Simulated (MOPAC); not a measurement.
**C4H10O2Se (SMILES CC[Se](=O)COC): a chain of runs**

Wanted: a structure relaxation (singlet C4H10O2Se, PM7), then vibrational wavenumbers (singlet C4H10O2Se, PM7), then energy and one-electron properties (singlet C4H10O2Se, PM7), then a single-point energy (triplet C4H10O2Se, PM7), then a geometry optimisation (triplet C4H10O2Se, PM7) of C4H10O2Se. 

Program for the calculation: MOPAC 23.2.5.

3 further runs of the same task are left out: 1 that didn't finish, 2 set aside as unsound or not needed.

## 1. The molecule

C4H10O2Se has 17 atoms, charge 0, and is taken as a singlet. SMILES: `CC[Se](=O)COC`. All atoms were displaced at random from a relaxed shape. The run starts from this shape.

Bond lengths: C1–C2 1.440 Å, C2–Se3 2.139 Å, Se3–O4 1.684 Å, Se3–C5 2.022 Å, C5–O6 1.388 Å, O6–C7 1.373 Å, C1–H8 1.146 Å, C1–H9 1.222 Å, C1–H10 0.904 Å, C2–H11 1.256 Å, C2–H12 0.956 Å, C5–H13 1.104 Å, C5–H14 1.123 Å, C7–H15 1.053 Å, C7–H16 1.034 Å, C7–H17 1.144 Å. Some angles: C1–C2–Se3 105.5°, C2–Se3–O4 81.9°, C2–Se3–C5 90.4°, O4–Se3–C5 95.4°, Se3–C5–O6 110.8°, C5–O6–C7 111.6°, C1–C2–H11 104.8°, C1–C2–H12 126.8°, Se3–C2–H11 100.2°, Se3–C2–H12 108.4°.

## 2. A structure relaxation at PM7 (COSMO acetonitrile) (run 1)

Contents of job.mop:

```
PM7 GNORM=0.5 EPS=35.7 CYCLES=300 SINGLET LBFGS AUX(PRECISION=6) T=10M THREADS=1
C4H10O2Se, PM7

C     0.000000  0    0.000000  0    0.000000  0   0   0   0
C     1.439680  1    0.000000  0    0.000000  0   1   0   0
Se    2.139077  1  105.513440  1    0.000000  0   2   1   0
O     1.683842  1   81.929210  1  -87.653240  1   3   2   1
C     2.022426  1   95.421270  1   89.588790  1   3   4   2
O     1.387719  1  110.773180  1 -158.974890  1   5   3   4
C     1.373037  1  111.621880  1 -174.700400  1   6   5   3
H     1.146024  1  109.551790  1   74.019590  1   1   2   3
H     1.221979  1  106.953400  1 -108.796370  1   1   8   2
H     0.903600  1  113.771720  1 -115.651100  1   1   8   9
H     1.256457  1  104.846480  1   46.307970  1   2   1  10
H     0.956404  1  107.867840  1 -137.479580  1   2  11   1
H     1.104185  1  117.268630  1  -57.459770  1   5   6   7
H     1.123313  1  103.492420  1 -129.200020  1   5  13   6
H     1.052987  1  110.974940  1  175.544600  1   7   6   5
H     1.033559  1  110.463800  1 -113.571430  1   7  15   6
H     1.143955  1  119.071450  1  121.786460  1   7  16  15
```

Launch:

```
$ mopac job.mop
```

job.out:

```text
MOPAC v23.2.5
PM7 CALCULATION RESULTS

 *  PM7        - The PM7 Hamiltonian to be used
 *  SINGLET    - SPIN STATE DEFINED AS A SINGLET
 *  EPS=35.7   - USE COSMO IMPLICIT SOLVATION MODEL
 *  LBFGS      - USE THE LBFGS GEOMETRY OPTIMIZER
 *  THREADS=1  - MULTI-THREADING NOT USED
 *  CYCLES=    - DO A MAXIMUM OF 300 STEPS
 *  GNORM      - EXIT WHEN GRADIENT NORM DROPS BELOW 0.500
 *  AUX        - OUTPUT AUXILIARY INFORMATION
PM7 GNORM=0.5 EPS=35.7 CYCLES=300 SINGLET LBFGS AUX(PRECISION=6) T=10M THREADS=1
 C4H10O2Se, PM7

  ATOM    CHEMICAL      BOND LENGTH      BOND ANGLE     TWIST ANGLE
 NUMBER    SYMBOL       (ANGSTROMS)      (DEGREES)       (DEGREES)
   (I)                     NA:I           NB:NA:I       NC:NB:NA:I       NA    NB    NC
     1       C          0.00000000       0.0000000       0.0000000        0     0     0
     2       C          1.43968000  *    0.0000000       0.0000000        1     0     0
     3      Se          2.13907700  *  105.5134400  *    0.0000000        2     1     0
     4       O          1.68384200  *   81.9292100  *  -87.6532400  *     3     2     1
     5       C          2.02242600  *   95.4212700  *   89.5887900  *     3     4     2
     6       O          1.38771900  *  110.7731800  * -158.9748900  *     5     3     4
     7       C          1.37303700  *  111.6218800  * -174.7004000  *     6     5     3
     8       H          1.14602400  *  109.5517900  *   74.0195900  *     1     2     3
     9       H          1.22197900  *  106.9534000  * -108.7963700  *     1     8     2
    10       H          0.90360000  *  113.7717200  * -115.6511000  *     1     8     9
    11       H          1.25645700  *  104.8464800  *   46.3079700  *     2     1    10
    12       H          0.95640400  *  107.8678400  * -137.4795800  *     2    11     1
    13       H          1.10418500  *  117.2686300  *  -57.4597700  *     5     6     7
    14       H          1.12331300  *  103.4924200  * -129.2000200  *     5    13     6
    15       H          1.05298700  *  110.9749400  *  175.5446000  *     7     6     5
    16       H          1.03355900  *  110.4638000  * -113.5714300  *     7    15     6
    17       H          1.14395500  *  119.0714500  *  121.7864600  *     7    16    15

          CARTESIAN COORDINATES

    NO.       ATOM           X           Y           Z

     1         C          0.0000      0.0000      0.0000
     2         C          1.4397      0.0000      0.0000
     3        Se          2.0118      2.0611      0.0000
     4         O          1.8828      1.8516     -1.6658
     5         C          3.9611      1.5331      0.1086
     6         O          4.2939      1.1420      1.3978
     7         C          5.6385      0.8917      1.5193
     8         H         -0.3835      0.2973     -1.0382
     9         H         -0.2357     -1.1909      0.1393
    10         H         -0.4344      0.4078      0.6793
    11         H          1.7616     -0.3211      1.1713
    12         H          2.0130     -0.4729     -0.6020
    13         H          4.4742      2.4218     -0.2989
    14         H          4.1006      0.7591     -0.6935
    15         H          5.8919      0.6697      2.5169
    16         H          5.7754      0.0619      0.9185
    17         H          6.2047      1.8550      1.2741

           Empirical Formula: C4 H10 O2 Se  =    17 atoms

      MOLECULAR POINT GROUP   :   C1

 SINGLET STATE CALCULATION

      RHF CALCULATION, NO. OF DOUBLY OCCUPIED LEVELS = 22

          Geometry optimization using L-BFGS
 CYCLE:     1 TIME:   0.020 TIME LEFT: 10.00M  GRAD.:   214.857 HEAT: -31.01735
 CYCLE:     2 TIME:   0.008 TIME LEFT: 10.00M  GRAD.:   213.175 HEAT: -31.47911
 CYCLE:     3 TIME:   0.012 TIME LEFT: 10.00M  GRAD.:    52.875 HEAT: -70.59923
 CYCLE:     4 TIME:   0.012 TIME LEFT: 10.00M  GRAD.:   213.376 HEAT: -31.42919
 CYCLE:     5 TIME:   0.012 TIME LEFT: 10.00M  GRAD.:    52.798 HEAT: -70.57346
 CYCLE:     6 TIME:   0.008 TIME LEFT: 10.00M  GRAD.:    40.693 HEAT: -75.34238
 CYCLE:     7 TIME:   0.012 TIME LEFT: 10.00M  GRAD.:    36.775 HEAT: -79.38720
 CYCLE:     8 TIME:   0.012 TIME LEFT: 10.00M  GRAD.:    49.523 HEAT: -79.69616
 CYCLE:     9 TIME:   0.008 TIME LEFT: 10.00M  GRAD.:    15.886 HEAT: -80.92648
 CYCLE:    10 TIME:   0.012 TIME LEFT: 10.00M  GRAD.:    10.043 HEAT: -81.17344
[... 92 lines of further cycles ...]
 CYCLE:   103 TIME:   0.012 TIME LEFT:  9.98M  GRAD.:     7.598 HEAT: -83.15247
 CYCLE:   104 TIME:   0.008 TIME LEFT:  9.98M  GRAD.:     3.853 HEAT: -83.12386
 CYCLE:   105 TIME:   0.012 TIME LEFT:  9.98M  GRAD.:     1.862 HEAT: -83.01103
 CYCLE:   106 TIME:   0.012 TIME LEFT:  9.98M  GRAD.:     7.087 HEAT: -82.97002
 CYCLE:   107 TIME:   0.012 TIME LEFT:  9.98M  GRAD.:     3.825 HEAT: -83.11875
 CYCLE:   108 TIME:   0.008 TIME LEFT:  9.98M  GRAD.:     1.025 HEAT: -83.07737
 CYCLE:   109 TIME:   0.012 TIME LEFT:  9.98M  GRAD.:     1.596 HEAT: -83.01262
 CYCLE:   110 TIME:   0.012 TIME LEFT:  9.98M  GRAD.:     3.798 HEAT: -82.96653
 CYCLE:   111 TIME:   0.012 TIME LEFT:  9.98M  GRAD.:     1.014 HEAT: -83.00228
 CYCLE:   112 TIME:   0.008 TIME LEFT:  9.98M  GRAD.:     0.353 HEAT: -83.00159

          CURRENT BEST VALUE OF HEAT OF FORMATION =    -83.174626

 PM7 GNORM=0.5 EPS=35.7 CYCLES=300 SINGLET LBFGS AUX(PRECISION=6) T=10M THREADS=1
 C4H10O2Se, PM7

  C     0.00000000 +0    0.0000000 +0    0.0000000 +0     0     0     0
  C     1.50409352 +1    0.0000000 +0    0.0000000 +0     1     0     0
 Se     1.99798025 +1  111.0494366 +1    0.0000000 +0     2     1     0
  O     1.68143492 +1   96.7529085 +1  167.4071606 +1     3     2     1
  C     1.98661472 +1   97.9962380 +1  102.4697769 +1     3     4     2
  O     1.39537743 +1  102.6709324 +1  -85.7721850 +1     5     3     4
  C     1.42090026 +1  113.4651134 +1  176.0068972 +1     6     5     3
  H     1.10004126 +1  112.2336570 +1   53.9740738 +1     1     2     3
  H     1.09912614 +1  107.3118360 +1 -122.3897638 +1     1     8     2
  H     1.10013904 +1  106.7277934 +1 -114.5961295 +1     1     8     9
  H     1.09427208 +1  113.7731108 +1   54.6395650 +1     2     1    10
  H     1.09611215 +1  109.1676146 +1 -128.0531009 +1     2    11     1
  H     1.09191344 +1  112.7037206 +1  -69.5245168 +1     5     6     7
  H     1.09133920 +1  112.8632889 +1 -129.9077326 +1     5    13     6
  H     1.09619124 +1  103.4342710 +1  179.4784582 +1     7     6     5
  H     1.09404524 +1  110.5216985 +1 -118.5627575 +1     7    15     6
  H     1.09368067 +1  110.7309048 +1  122.6126342 +1     7    16    15

 -------------------------------------------------------------------------------
 PM7 GNORM=0.5 EPS=35.7 CYCLES=300 SINGLET LBFGS AUX(PRECISION=6) T=10M THREADS=1
 C4H10O2Se, PM7

     HERBERTS TEST WAS SATISFIED IN BFGS
     SCF FIELD WAS ACHIEVED

                              PM7 CALCULATION

          FINAL HEAT OF FORMATION =        -83.17463 KCAL/MOL =    -348.00263 KJ/MOL
          VAN DER WAALS AREA      =        159.61 SQUARE ANGSTROMS

          DIELECTRIC ENERGY       =         -1.20604 EV
          COSMO AREA              =        159.61 SQUARE ANGSTROMS
          COSMO VOLUME            =        158.56 CUBIC ANGSTROMS

          GRADIENT NORM           =          1.68362          =       0.40834 PER ATOM
          IONIZATION POTENTIAL    =          8.570093 EV
          HOMO LUMO ENERGIES (EV) =         -8.570  0.205
          NO. OF FILLED LEVELS    =         22
          MOLECULAR WEIGHT        =        169.0818         POINT GROUP:  C1

          MOLECULAR DIMENSIONS (Angstroms)

            Atom       Atom       Distance
            H    16    H     8     5.78827
            O     4    H    17     4.82241
            H     9    H    13     3.66397

          SCF CALCULATIONS        =        114

          WALL-CLOCK TIME         =      1.230 SECONDS
          COMPUTATION TIME        =      1.228 SECONDS

  ATOM    CHEMICAL      BOND LENGTH      BOND ANGLE     TWIST ANGLE
 NUMBER    SYMBOL       (ANGSTROMS)      (DEGREES)       (DEGREES)
   (I)                     NA:I           NB:NA:I       NC:NB:NA:I       NA    NB    NC
     1       C          0.00000000       0.0000000       0.0000000        0     0     0
     2       C          1.50409352  *    0.0000000       0.0000000        1     0     0
     3      Se          1.99798025  *  111.0494366  *    0.0000000        2     1     0
     4       O          1.68143492  *   96.7529085  *  167.4071606  *     3     2     1
     5       C          1.98661472  *   97.9962380  *  102.4697769  *     3     4     2
     6       O          1.39537743  *  102.6709324  *  -85.7721850  *     5     3     4
     7       C          1.42090026  *  113.4651134  *  176.0068972  *     6     5     3
     8       H          1.10004126  *  112.2336570  *   53.9740738  *     1     2     3
     9       H          1.09912614  *  107.3118360  * -122.3897638  *     1     8     2
    10       H          1.10013904  *  106.7277934  * -114.5961295  *     1     8     9
    11       H          1.09427208  *  113.7731108  *   54.6395650  *     2     1    10
    12       H          1.09611215  *  109.1676146  * -128.0531009  *     2    11     1
    13       H          1.09191344  *  112.7037206  *  -69.5245168  *     5     6     7
    14       H          1.09133920  *  112.8632889  * -129.9077326  *     5    13     6
    15       H          1.09619124  *  103.4342710  *  179.4784582  *     7     6     5
    16       H          1.09404524  *  110.5216985  * -118.5627575  *     7    15     6
    17       H          1.09368067  *  110.7309048  *  122.6126342  *     7    16    15

                             CARTESIAN COORDINATES

   1    C        0.000000000     0.000000000     0.000000000
   2    C        1.504093521     0.000000000     0.000000000
   3   Se        2.221714758     1.864656764     0.000000000
   4    O        3.813589228     1.463869989     0.364045372
   5    C        1.675249948     2.492149869     1.803958607
   6    O        1.292621327     1.308819350     2.436732177
   7    C        0.936011654     1.486297025     3.800656210
   8    H       -0.416238675     0.598885920    -0.823511868
   9    H       -0.396552287    -1.019778846    -0.104286414
  10    H       -0.411545349     0.414365351     0.932329172
  11    H        1.945211949    -0.510926774     0.861277978
  12    H        1.943044716    -0.401888935    -0.920472149
  13    H        0.840655221     3.180937563     1.658019903
  14    H        2.541840664     2.967936431     2.266201965
  15    H        0.660326943     0.476235882     4.125324752
  16    H        1.788064216     1.855844582     4.378908762
  17    H        0.081748477     2.162709609     3.894666025

           Empirical Formula: C4 H10 O2 Se  =    17 atoms

      MOLECULAR POINT GROUP   :   C1

                  EIGENVALUES
 -29.66003 -27.20015 -25.47993 -24.18865 -22.90999 -21.35122 -19.88836 -16.46091
 -16.04695 -15.66405 -14.57842 -14.26804 -13.51261 -13.33000 -12.33466 -11.97415
 -11.30364 -11.22858 -10.80251 -10.01950  -9.12523  -8.57009   0.20514   0.70103
   1.00708   2.53540   4.60543   4.79987   5.73415   5.83293   5.88690   5.93321
   5.94937   6.18330   6.28522   6.52004   6.65298   7.20016

              NET ATOMIC CHARGES AND DIPOLE CONTRIBUTIONS

  ATOM NO.   TYPE          CHARGE      No. of ELECS.   s-Pop       p-Pop
    1          C          -0.448559        4.4486     1.04859     3.39997
    2          C          -0.315151        4.3152     1.08166     3.23349
    3         Se           1.101606        4.8984     1.90333     2.99506
    4          O          -1.070219        7.0702     1.91660     5.15362
    5          C          -0.159404        4.1594     1.11818     3.04122
    6          O          -0.398863        6.3989     1.87802     4.52085
    7          C          -0.213281        4.2133     1.08466     3.12862
    8          H           0.157310        0.8427     0.84269
    9          H           0.152334        0.8477     0.84767
   10          H           0.159303        0.8407     0.84070
   11          H           0.164281        0.8357     0.83572
   12          H           0.164213        0.8358     0.83579
   13          H           0.147817        0.8522     0.85218
   14          H           0.150379        0.8496     0.84962
   15          H           0.146013        0.8540     0.85399
   16          H           0.132784        0.8672     0.86722
   17          H           0.129436        0.8706     0.87056
 DIPOLE           X         Y         Z       TOTAL
 POINT-CHG.    -8.608     2.971    -0.925     9.153
 HYBRID         0.439    -0.714     0.873     1.210
 SUM           -8.168     2.257    -0.051     8.475

          ATOMIC ORBITAL ELECTRON POPULATIONS

     Atom    s        px        py        pz
    1  C   1.04859   1.02638   1.17962   1.19397
    2  C   1.08166   1.01766   1.03640   1.17943
    3 Se   1.90333   0.82295   1.09135   1.08076
    4  O   1.91660   1.35011   1.90315   1.90036
    5  C   1.11818   1.11380   0.93696   0.99047
    6  O   1.87802   1.89705   1.33339   1.29041
    7  C   1.08466   1.12573   1.15473   0.84816
    8  H   0.84269
    9  H   0.84767
   10  H   0.84070
   11  H   0.83572
   12  H   0.83579
   13  H   0.85218
   14  H   0.84962
   15  H   0.85399
   16  H   0.86722
   17  H   0.87056

 *                    *
 * JOB ENDED NORMALLY *
 *                    *

 TOTAL JOB TIME:             1.23 SECONDS

 == MOPAC DONE ==
```

It took 1.5 s on 1 thread of Arm Neoverse N1, shared host.

The path in brief:

```
step  energy from the first frame kept (eV)
   0                                 0.0000
   5                                -1.9221
  10                                -2.1881
  15                                -2.2193
  20                                -2.2216
  25                                -2.2063
  30                                -2.2219
  35                                -2.2201
  40                                -2.2298
  45                                -2.2363
  50                                -2.2418
  55                                -2.2123
  60                                -2.0588
  65                                -2.2234
  70                                -2.2348
  75                                -2.2371
  80                                -2.2517
  85                                -2.2479
  90                                -2.2525
  95                                -2.2618
 100                                -2.2579
 105                                -2.2529
 110                                -2.2543
 111                                -2.2542
```

After the run. Bond lengths: C1–C2 1.504 Å, C2–Se3 1.998 Å, Se3–O4 1.681 Å, Se3–C5 1.987 Å, C5–O6 1.395 Å, O6–C7 1.421 Å, C1–H8 1.100 Å, C1–H9 1.099 Å, C1–H10 1.100 Å, C2–H11 1.094 Å, C2–H12 1.096 Å, C5–H13 1.092 Å, C5–H14 1.091 Å, C7–H15 1.096 Å, C7–H16 1.094 Å, C7–H17 1.094 Å. Some angles: C1–C2–Se3 111.0°, C2–Se3–O4 96.8°, C2–Se3–C5 101.3°, O4–Se3–C5 98.0°, Se3–C5–O6 102.7°, C5–O6–C7 113.5°, C1–C2–H11 113.8°, C1–C2–H12 113.6°, Se3–C2–H11 106.9°, Se3–C2–H12 101.4°.

## 3. Vibrational wavenumbers at PM7 (COSMO acetonitrile) (run 2)

Contents of run.mop:

```
EPS=35.7 THERMO(298,598,100) SINGLET FORCE PM7 AUX(PRECISION=9) THREADS=1
C4H10O2Se charge 0

C 0.000000 1 0.000000 1 0.000000 1
C 1.504094 1 0.000000 1 0.000000 1
Se 2.221715 1 1.864657 1 0.000000 1
O 3.813589 1 1.463870 1 0.364045 1
C 1.675250 1 2.492150 1 1.803959 1
O 1.292621 1 1.308819 1 2.436732 1
C 0.936012 1 1.486297 1 3.800656 1
H -0.416239 1 0.598886 1 -0.823512 1
H -0.396552 1 -1.019779 1 -0.104286 1
H -0.411545 1 0.414365 1 0.932329 1
H 1.945212 1 -0.510927 1 0.861278 1
H 1.943045 1 -0.401889 1 -0.920472 1
H 0.840655 1 3.180938 1 1.658020 1
H 2.541841 1 2.967936 1 2.266202 1
H 0.660327 1 0.476236 1 4.125325 1
H 1.788064 1 1.855845 1 4.378909 1
H 0.081748 1 2.162710 1 3.894666 1
```

Launch:

```
$ mopac run.mop
```

run.out, cut to the lines that bear on the results:

```text
MOPAC v23.2.5
PM7 CALCULATION RESULTS
[...]
           Empirical Formula: C4 H10 O2 Se  =    17 atoms
      MOLECULAR POINT GROUP   :   C1
[...]
 DIPOLE           X         Y         Z       TOTAL
 POINT-CHG.    -8.608     2.971    -0.925     9.153
 HYBRID         0.439    -0.714     0.873     1.210
 SUM           -8.168     2.257    -0.051     8.475
          GRADIENT NORM =   2.98064
                              **** WARNING ****
[...]
           GRADIENT NORM SHOULD BE LESS THAN ABOUT 1.0 FOR THERMO
[...]
         ENERGY IS NOT MEANINGFULL. ZERO POINT ENERGY PRINTED
[...]
 FREQUENCY           -30.52         C  5 -- O  6         +17.4% (-99.9%)      0.0%
[...]
 FREQUENCY            49.42         C  1 -- C  2         +17.3% (999.0%)      0.0%
[...]
 FREQUENCY          2695.59         C  5 -- H 14         +55.0% ( 72.9%)     97.5%
[...]
 FREQUENCY          2722.58         C  2 -- H 11         +57.5% ( 74.6%)     97.8%
[...]
 FREQUENCY          2748.96         C  7 -- H 15         +37.1% ( 58.4%)     96.8%
[...]
 FREQUENCY          2773.10         C  1 -- H  8         +33.7% ( 55.7%)     95.6%
[...]
 * JOB ENDED NORMALLY *
[...]
```

Run time: 1.6 s. Hardware: 1 thread of Arm Neoverse N1, shared host.

[end of part 1 of 3]
